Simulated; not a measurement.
# GaH3+ (doublet): trial inputs and their diagnosis at angle H3–Ga1–H4 = 67.9°

2 inputs are run for GaH3+ (doublet) as typed; the log has to tell whether the result can be used and what must change.

Program: an electronic-structure code, Gaussian basis. Level of theory: the settings change from run to run. These are calculated values, not measurements.

21 further runs of the same task are left out: 7 for a known fault of the program, 10 that didn't finish, 4 set aside as unsound or not needed.

## 1. The system

The geometry derives from a PBE0/def2-TZVP stationary point (not a proven minimum). One angle is set to the value named; bond lengths are kept. No spin-orbit coupling is included. The filled d shell of Ga may be among the frozen orbitals whatever the setting's name suggests; the logs give the count.

4 atoms, charge 1, spin multiplicity 2.

Atoms are counted from 1 here; the program's logs count them from 0.

Bond lengths: Ga1–H3 1.532 Å, Ga1–H4 1.532 Å. Angles: H3–Ga1–H4 67.9°.

## 2. Input 1

in.yaml reads:

```yaml
crystal:
  periodic: [false, false, false]
  atoms:
    - {symbol: Ga, position_ang: [0.000000, -0.006500, 0.000000]}
    - {symbol: H, position_ang: [0.000000, -2.079091, 0.000000]}
    - {symbol: H, position_ang: [0.000000, 1.264369, -0.855599]}
    - {symbol: H, position_ang: [0.000000, 1.264369, 0.855599]}
basis:
  gaussian: {orbitals: aug-cc-pVDZ}
total_charge: 1
magnetization: {spin_polarized: false, initial_magnetization: 1}
hamiltonian: {pseudopotentials: {relativity: none}}
correlation: {method: mp2, electrons: outside_noble_gas}
frozen_core: true
```

Launch:

```sh
> dft run in.yaml --threads 1 --pin off --events-out ev --progress --plain --max-ram 2393MiB
```

What it wrote:

```text
Error: YAML parse error: error: line 14 column 1: unknown field `frozen_core`, expected one of crystal, accuracy, basis, kpoints, hamiltonian, magnetization, projection, total_charge, correlation, batch, efield, external_charges, scf, relax, neb, saddle, md, ramp, phonons, dielectric, real_time, elastic, magnetic_configurations, gw, evaluate, workflow, output, checkpoint, execution
  --> <input>:14:1
   |
12 | hamiltonian: {pseudopotentials: {relativity: none}}
13 | correlation: {method: mp2, electrons: outside_noble_gas}
14 | frozen_core: true
   | ^ unknown field `frozen_core`, expected one of crystal, accuracy, basis, kpoints, hamiltonian, magnetization, projection, total_charge, correlation, batch, efield, external_charges, scf, relax, neb, saddle, md, ramp, phonons, dielectric, real_time, elastic, magnetic_configurations, gw, evaluate, workflow, output, checkpoint, execution
```

Run time: 0.03 s. Hardware: 1 thread of Intel Xeon at 2.50GHz, shared host.

What is wrong: The run was refused. The input holds a key that the program doesn't read here. Cure: remove it or spell it as the reference does.

## 3. Input 2

in.yaml reads:

```yaml
crystal:
  periodic: [false, false, false]
  atoms:
    - {symbol: Ga, position_ang: [0.000000, -0.006500, 0.000000]}
    - {symbol: H, position_ang: [0.000000, -2.079091, 0.000000]}
    - {symbol: H, position_ang: [0.000000, 1.264369, -0.855599]}
    - {symbol: H, position_ang: [0.000000, 1.264369, 0.855599]}
basis:
  gaussian: {orbitals: def2-mTZVP}
total_charge: 1
correlation: {method: fic_mrcisd_q, electrons: all, active_space: {window: {electrons: 3, orbitals: 3}}}
magnetization: {spin_polarized: true, initial_magnetization: 1}
```

The command is unchanged.

What it wrote:

```text
Error: invalid value for `correlation.active_space`: it starts from restricted Hartree–Fock orbitals; set hamiltonian.xc: hf without magnetization.spin_polarized
```

Run time: 0.06 s. Hardware: 1 thread of Intel Xeon at 2.50GHz, shared host.

**Diagnosis.** The run was refused. An active space is asked on unrestricted orbitals. To mend it, drop spin_polarized: true.

## 4. How the runs ended

```tsv
input	level	ended	cause	time
1	MP2 on ROHF/aug-cc-pVDZ	refused	the input holds a key that the program doesn't read here	0.03 s
2	MRCISD+Q(3,3)/def2-mTZVP	refused	an active space is asked on unrestricted orbitals	0.06 s
```

2 refused.
